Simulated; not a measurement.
# B2C3: what a guessed cell relaxes into

The task: take a trial cell of B2C3 to zero force and stress.

Program: an electronic-structure code. Level of theory: DFT PBE, scalar-relativistic, plane waves, PAW. These are calculated values, not measurements.

1 further run of the same task is left out (it didn't finish).

### 1 The starting structure

Symmetry: Fm-3m, No. 225, cubic system. Conventional cell: a = 7.824 Å, b = 7.824 Å, c = 7.824 Å, α = 90.00°, β = 90.00°, γ = 90.00°. B (site symmetry -43m) is surrounded by 12 C at 2.79 Å. B (site symmetry m-3m) is surrounded by 6 C at 2.33 Å. Around B (site symmetry m-3m) lie 6 C at 1.58 Å. C (site symmetry 4mm) has 1 B at 1.58 Å in its first shell of neighbours.

Structure file:

```cif
data_structure
_symmetry_space_group_name_H-M 'P 1'
_symmetry_Int_Tables_number 1
_cell_length_a 5.5322
_cell_length_b 5.5322
_cell_length_c 5.5322
_cell_angle_alpha 60.000
_cell_angle_beta 60.000
_cell_angle_gamma 60.000
_cell_volume 119.72
loop_
_atom_site_label
_atom_site_type_symbol
_atom_site_fract_x
_atom_site_fract_y
_atom_site_fract_z
_atom_site_occupancy
B1 B 0.75000 0.75000 0.75000 1
B2 B 0.50000 0.50000 0.50000 1
B3 B 0.25000 0.25000 0.25000 1
B4 B 0.00000 0.00000 0.00000 1
C1 C 0.79762 0.20238 0.20238 1
C2 C 0.20238 0.79762 0.79762 1
C3 C 0.20238 0.79762 0.20238 1
C4 C 0.79762 0.20238 0.79762 1
C5 C 0.20238 0.20238 0.79762 1
C6 C 0.79762 0.79762 0.20238 1
```

A structure generator made this guess: random cell by space group and Wyckoff sites (Fm-3m, No. 225). The dimensions are guesses.

### 2 The guess as it stands, on a coarse mesh

File input.yaml:

```yaml
crystal:
  lattice:
    - [0.0, 3.91184491, 3.91184491]
    - [3.91184491, 0.0, 3.91184491]
    - [3.91184491, 3.91184491, 0.0]
  atoms:
    - { symbol: B, position: [0.75, 0.75, 0.75] }
    - { symbol: B, position: [0.5, 0.5, 0.5] }
    - { symbol: B, position: [0.25, 0.25, 0.25] }
    - { symbol: B, position: [0.0, 0.0, 0.0] }
    - { symbol: C, position: [0.79762141, 0.20237859, 0.20237859] }
    - { symbol: C, position: [0.20237859, 0.79762141, 0.79762141] }
    - { symbol: C, position: [0.20237859, 0.79762141, 0.20237859] }
    - { symbol: C, position: [0.79762141, 0.20237859, 0.79762141] }
    - { symbol: C, position: [0.20237859, 0.20237859, 0.79762141] }
    - { symbol: C, position: [0.79762141, 0.79762141, 0.20237859] }
basis:
  ecutwfc: 420
kpoints:
  mp_grid: { grid: [4, 4, 4] }
hamiltonian:
  xc: pbe
scf:
  occupations: { method: gaussian, width: 0.1 }
  lower_state_search: "off"
output:
  forces: true
  stress: true
  eigenvalues: true
```

On the command line:

```sh
> dft run input.yaml --threads 1 --pin off --max-ram 2560MiB --backend cpu --events-out ev --progress --plain --runs-dir out
```

Log, cut to the lines that bear on the results:

```text
Warning: RAYON_NUM_THREADS=1 ignored (pool sized by the plan → 1); use --threads N
[...]
Pseudopotentials: kind: paw
Pseudopotential: B, paw, valence charge 3, recommended cutoff 420 eV (normal), B.paw
Pseudopotential: C, paw, valence charge 4, recommended cutoff 420 eV (normal), C.paw
Functional definition: PBE
[...]
Crystal: 10 atoms, lattice volume = 119.722 Å³
Basis set: ecut = 420 eV, 2277 PW (Γ), exchange–correlation on 80×80×80 points (8 copies of the dense FFT grid, shifted against one another)
Bands: 28, of which v1, the nominal top of the filled ones, is band 18 counted from 1 (17 counted from 0)
Symmetry: 48 space group operations
Space group: Fm-3m (ITA 225), of the structure as read, at distance tolerance 4.9e-5 Å
[...]
Fermi energy:    4.205806 eV
[...]
--- Forces (eV/Å), atoms counted from 1 ---
  atom   1  B     -0.00000000     0.00000000    -0.00000000
  atom   2  B     -0.00000000    -0.00000000    -0.00000000
  atom   3  B     -0.00000000    -0.00000000    -0.00000000
  atom   4  B      0.00000000    -0.00000000    -0.00000000
  atom   5  C      2.17299315    -0.00000000     0.00000000
  atom   6  C     -2.17299315     0.00000000    -0.00000000
  atom   7  C      0.00000000     2.17299315    -0.00000000
  atom   8  C     -0.00000000    -2.17299315     0.00000000
[...]
--- Stress (GPa, compression-positive) ---
      -12.258282       0.000000       0.000000
        0.000000     -12.258282       0.000000
       -0.000000       0.000000     -12.258282
  P = ⅓ Tr σ = -12.2583 GPa (-122.583 kbar)
--- Band table (eV; the first three rows and the last of 8) ---
[... band rows left out ...]
[...]
```

Wall time 3.1 s (1 thread of Intel Xeon at 2.50GHz (Skylake/Cascade Lake), shared host); peak memory 0.37 GiB.

From the probe: pressure -12.3 GPa, largest force 2.17 eV/Å, gap on this mesh none (metal). A guess like this is first relaxed loosely on the coarse mesh.

### 3 Spin check on a coarse mesh

File input.yaml:

```yaml
crystal:
  lattice:
    - [0.0, 3.91184491, 3.91184491]
    - [3.91184491, 0.0, 3.91184491]
    - [3.91184491, 3.91184491, 0.0]
  atoms:
    - { symbol: B, position: [0.75, 0.75, 0.75] }
    - { symbol: B, position: [0.5, 0.5, 0.5] }
    - { symbol: B, position: [0.25, 0.25, 0.25] }
    - { symbol: B, position: [0.0, 0.0, 0.0] }
    - { symbol: C, position: [0.79762141, 0.20237859, 0.20237859], spin: 1.0 }
    - { symbol: C, position: [0.20237859, 0.79762141, 0.79762141], spin: 1.0 }
    - { symbol: C, position: [0.20237859, 0.79762141, 0.20237859], spin: 1.0 }
    - { symbol: C, position: [0.79762141, 0.20237859, 0.79762141], spin: 1.0 }
    - { symbol: C, position: [0.20237859, 0.20237859, 0.79762141], spin: 1.0 }
    - { symbol: C, position: [0.79762141, 0.79762141, 0.20237859], spin: 1.0 }
basis:
  ecutwfc: 420
kpoints:
  mp_grid: { grid: [4, 4, 4] }
hamiltonian:
  xc: pbe
scf:
  occupations: { method: gaussian, width: 0.1 }
  lower_state_search: "off"
output:
  forces: true
  stress: true
  eigenvalues: true
  populations: true
magnetization:
  spin_polarized: true
```

On the command line:

```sh
> dft run input.yaml --threads 1 --pin off --max-ram 2560MiB --backend cpu --events-out ev --progress --plain --runs-dir out
```

Log, cut to the lines that bear on the results:

```text
[...]
SCF converged after 17 iterations
Magnetization: 0.0000 μB (18.0000 up, 18.0000 down)
Absolute magnetization: 0.0000 μB (∫|ρ↑−ρ↓|, with the PAW one-centre terms)
Spin contamination: 0.0000 ħ² per cell (⟨S²⟩ above its minimum at these occupations)
[...]
Free energy (F): -2091.695849 eV
[...]
E sigma→0 (E₀):  -2091.681684 eV
Entropy (-TS):   -0.028330 eV (-2.833 meV/atom)
Fermi energy:    4.205806 eV
[...]
--- Löwdin populations: 10 sites ---
  site symbol       q [e]    m [muB]
     0      B      2.9582     0.0000
     1      B      2.8508     0.0000
     2      B      2.9582     0.0000
     3      B      3.1119    -0.0000
     4      C      3.9823     0.0000
     5      C      3.9823     0.0000
     6      C      3.9823     0.0000
     7      C      3.9823     0.0000
     8      C      3.9823     0.0000
     9      C      3.9823     0.0000
  spilling = 0.006316 (of n_electrons = 36.000000)
```

Run time: 14 s. Hardware: 1 thread of Intel Xeon at 2.50GHz (Skylake/Cascade Lake), shared host; peak memory 0.41 GiB.

Site by site:

```
atom  Löwdin electrons
  B1              2.96
  B2              2.85
  B3              2.96
  B4              3.11
  C5              3.98
  C6              3.98
  C7              3.98
  C8              3.98
  C9              3.98
 C10              3.98
```

The Löwdin counts miss 0.23 of the 36 electrons, which the atomic orbitals do not span, so they are no charges.

The same cell is solved with trial moments on C. The largest site moment that stays is 0.00 μB and the cell's total 0.00 μB. The workflow keeps spin only above 0.25 μB on a site, so the next run goes without spin.

[end of part 1 of 3]
